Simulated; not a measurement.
# A series on the Cu3Au structure: CaBe3, Sr3Ca, Ba3Ca: table of relaxed lattice constants and trends, by script

A script is to give a table of relaxed lattice constants and trends; the system is a series on the Cu3Au structure: CaBe3, Sr3Ca, Ba3Ca.

Computed with an electronic-structure code through its Python package. Level of theory: DFT LDA, plane waves, PAW.

### Step 1. The structure

CaBe3 Pm-3m: It takes space group Pm-3m (No. 221, cubic). Conventional cell: a = 4.390 Å, b = 4.390 Å, c = 4.390 Å, α = 90.00°, β = 90.00°, γ = 90.00°. Ca (site symmetry m-3m) has 12 Be at 3.10 Å as nearest neighbours. Around Be (site symmetry 4/mmm) lie 4 Ca at 3.10 Å and 8 Be at 3.10 Å.

Sr3Ca Pm-3m: Symmetry: Pm-3m, No. 221, cubic system. The conventional cell has a = 5.990 Å, b = 5.990 Å, c = 5.990 Å, α = 90.00°, β = 90.00°, γ = 90.00°. Ca (site symmetry m-3m) is surrounded by 12 Sr at 4.24 Å. Around Sr (site symmetry 4/mmm) lie 4 Ca at 4.24 Å and 8 Sr at 4.24 Å.

Ba3Ca Pm-3m: The structure is cubic, space group Pm-3m (No. 221). The conventional cell has a = 6.310 Å, b = 6.310 Å, c = 6.310 Å, α = 90.00°, β = 90.00°, γ = 90.00°. Around Ca (site symmetry m-3m) lie 12 Ba at 4.46 Å. Around Ba (site symmetry 4/mmm) lie 4 Ca at 4.46 Å and 8 Ba at 4.46 Å.

The script holds or builds the structure itself.

### Step 2. The script

Input file cabe3_series.py:

```python
"""A chemical series on the Cu3Au structure: relaxed cells and their trends."""

import warnings

import dft as az
import numpy as np


def cu3au(A, B, a):
    return (
        az.Lattice.cubic(a)
        .space_group(221)
        .atom(A, (0, 0, 0))
        .atom(B, (0, 0.5, 0.5))
    )


def ground_state(name, crystal, relax=True):
    calc = crystal.calculation()
    calc = calc.scf(extra_bands=8)
    calc = calc.functional("lda").basis(500)
    calc = calc.kpoints(spacing=0.26).occupations("fermi_dirac", width=0.05)
    calc = calc.stress()
    calc = calc.band_table()
    if relax:
        calc = calc.relax(force_tolerance=0.01, max_steps=40, cell=True)
    return calc.run()

def bulk_modulus(name, outcome, step=0.01):
    # B = -V dP/dV from the pressures of two uniformly scaled cells, atoms held at their fractions
    pressure = []
    for factor in (1 - step, 1.0, 1 + step):
        cell = az.Crystal(lattice=az.Lattice.of(outcome.lattice.cell_ang * factor ** (1 / 3)))
        for site in outcome.report["lattice"]["sites"]:
            cell = cell.atom(site["symbol"], site["position_frac"])
        pressure.append(np.trace(ground_state(name, cell, relax=False).report["stress_gpa"]) / 3)
    slope, bend = (pressure[0] - pressure[2]) / (2 * step), abs(pressure[0] + pressure[2] - 2 * pressure[1])
    # a jump of mesh or basis between the cells shows as a kink: no modulus then
    return float(slope) if bend < 12 * step**2 * abs(slope) + 0.15 and abs(pressure[1]) < 1.5 else float("nan")


def volume_per_atom(outcome):
    return abs(np.linalg.det(outcome.lattice.cell_ang)) / len(outcome.lattice.sites)


def main() -> None:
    # the lattice constants below are starting guesses
    warnings.simplefilter("ignore", az.DeckWarning)

    phases = {}
    phases["CaBe3"] = cu3au("Ca", "Be", 4.39)
    phases["Sr3Ca"] = cu3au("Ca", "Sr", 5.99)
    phases["Ba3Ca"] = cu3au("Ca", "Ba", 6.31)

    done = {}
    for name, crystal in phases.items():
        try:
            done[name] = ground_state(name, crystal)
        except az.NonConvergedError as error:
            print(name, "did not converge:", str(error)[:120])

    rows = [(name, float(np.linalg.norm(o.lattice.cell_ang[0])), volume_per_atom(o), bulk_modulus(name, o)) for name, o in done.items()]
    print("| compound | a (A) | V (A^3/atom) | B (GPa) |")
    print("| --- | --- | --- | --- |")
    for row in rows:
        print(f"| {row[0]} | {row[1]:.3f} | {row[2]:.3f} | {row[3]:.0f} |")


if __name__ == "__main__":
    main()
```

### Step 3. What the engine is handed

The package turns the script's settings into the engine's input (first run):

```yaml
crystal:
  lattice:
    bravais: cubic
    a: 4.39
  space_group: 221
  atoms:
    - { symbol: Ca, position: [0.0, 0.0, 0.0] }
    - { symbol: Be, position: [0.0, 0.5, 0.5] }
basis:
  ecutwfc: 500.0
kpoints:
  mp_grid:
    kspacing: 0.26
hamiltonian:
  xc: lda
scf:
  n_extra_bands: 8
  occupations:
    method: fermi_dirac
    width: 0.05
relax:
  f_tol: 0.01
  max_steps: 40
  cell: {}
output:
  stress: true
  eigenvalues: true
```

### Step 4. The run

Launch:

```
$ python cabe3_series.py
```

Output:

```text
| compound | a (A) | V (A^3/atom) | B (GPa) |
| --- | --- | --- | --- |
| CaBe3 | 3.905 | 14.886 | 63 |
| Sr3Ca | 5.689 | 46.034 | 15 |
| Ba3Ca | 5.858 | 50.256 | 10 |
```

It took 92 s on 1 thread of Arm Neoverse V1, shared host; peak memory 0.54 GiB.

Lines on the test bed's own set-up are left out of the output.

### Step 5. The engine's runs

One row for each of the 12 runs:

```tsv
run	kind of run	system	energy (eV/atom)	final volume (Å³/atom)	pressure (GPa)	SCF cycles in all	CPU time (s)
1	relaxation	CaBe3 (4 atoms)	-508.5128	14.89	0.00	33	15
2	relaxation	Sr3Ca (4 atoms)	-3026.3827	46.03	-0.04	26	23
3	relaxation	Ba3Ca (4 atoms)	-4777.8006	50.26	0.00	27	26
4	single point	CaBe3 (4 atoms)	-508.5153	14.74	0.56	6	1.3
5	single point	CaBe3 (4 atoms)	-508.5155	14.89	-0.09	6	1.3
6	single point	CaBe3 (4 atoms)	-508.5151	15.04	-0.70	6	1.3
7	single point	Sr3Ca (4 atoms)	-3026.3826	45.57	0.11	6	3.4
8	single point	Sr3Ca (4 atoms)	-3026.3827	46.03	-0.04	6	3.3
9	single point	Sr3Ca (4 atoms)	-3026.3824	46.49	-0.19	6	3.3
10	single point	Ba3Ca (4 atoms)	-4777.8060	49.75	-0.08	6	4.1
11	single point	Ba3Ca (4 atoms)	-4777.8056	50.26	-0.19	6	4.1
12	single point	Ba3Ca (4 atoms)	-4777.8048	50.76	-0.28	6	4.1
```

Energies are free energies F = E - TS of the smeared occupations. Totals carry meaning only in balanced differences at one level of theory.

### Step 6. Path of the relaxation of run 1

Relaxation path:

```csv
step,E - E(step 1) (eV/cell),largest force component (eV/Å),pressure (GPa),volume (Å³)
1,0.0000,0.0000,-11.36,84.60
2,-0.7554,0.0000,-8.71,72.82
3,-1.1572,0.0000,-2.53,62.19
4,-1.1764,0.0000,0.94,58.69
5,-1.1788,0.0000,-0.05,59.60
6,-1.1788,0.0000,0.00,59.55
7,-1.1785,0.0000,0.00,59.55
```

Step 1 is the start. Step 7 repeats the geometry before it on a plane-wave basis chosen anew for that cell, so its energy need not be comparable with the rows above.

|  | before | after | change |
| --- | --- | --- | --- |
| a (Å) | 4.390 | 3.905 | -11.0 % |
| b (Å) | 4.390 | 3.905 | -11.0 % |
| c (Å) | 4.390 | 3.905 | -11.0 % |
| volume (Å³/atom) | 21.15 | 14.89 | -29.6 % |
| shortest distance (Å) | 3.104 | 2.761 | -11.0 % |
| space group (0.01 Å) | Pm-3m | Pm-3m | same |

The run keeps the 48 symmetry operations of the start, so it could not have lowered the symmetry.

### Step 7. The relaxation of run 3, step by step

Relaxation path:

| step | E - E(step 1) (eV/cell) | largest force component (eV/Å) | pressure (GPa) | volume (Å³) |
| --- | --- | --- | --- | --- |
| 1 | 0.0000 | 0.0000 | -1.79 | 251.24 |
| 2 | -0.1490 | 0.0000 | -1.39 | 236.32 |
| 3 | -0.3135 | 0.0000 | -0.08 | 202.77 |
| 4 | -0.3139 | 0.0000 | 0.00 | 201.02 |
| 5 | -0.3138 | 0.0000 | 0.00 | 201.02 |

Step 1 is the start. Step 5 repeats the geometry before it on a plane-wave basis chosen anew for that cell, so its energy need not be comparable with the rows above.

|  | before | after | change |
| --- | --- | --- | --- |
| a (Å) | 6.310 | 5.858 | -7.2 % |
| b (Å) | 6.310 | 5.858 | -7.2 % |
| c (Å) | 6.310 | 5.858 | -7.2 % |
| volume (Å³/atom) | 62.81 | 50.26 | -20.0 % |
| shortest distance (Å) | 4.462 | 4.142 | -7.2 % |
| space group (0.01 Å) | Pm-3m | Pm-3m | same |

Forces and stress were held to the start's 48 operations: a distortion of lower symmetry was not tested.

### Step 8. Results

| quantity | value |
| --- | --- |
| runs compared | 12 |
| CaBe3 (run 1): relaxed volume, space group | 14.89 Å³/atom, Pm-3m |
| Sr3Ca (run 2): relaxed volume, space group | 46.03 Å³/atom, Pm-3m |
| Ba3Ca (run 3): relaxed volume, space group | 50.26 Å³/atom, Pm-3m |

**Reading.** From smallest to largest: CaBe3 (14.89 Å³), Sr3Ca (46.03 Å³) and Ba3Ca (50.26 Å³). The largest is 238 % above the smallest. In run 1, the volume shrank by 29.6 % over 5 moves, and the space group stayed Pm-3m. In run 3, the volume shrank by 20.0 % over 3 moves, and the space group stayed Pm-3m. Reading the output:
- For the metals among these cells the mesh is coarse, so their volumes and pressures are rough.
- The bulk modulus is taken at fixed shape and positions, an upper value where these are free.
- Pressure is positive in compression.
- The cells are built on a prototype by substitution; a member may or may not take this structure in nature. Whether this is the phase that is stable at ambient conditions was not tested.
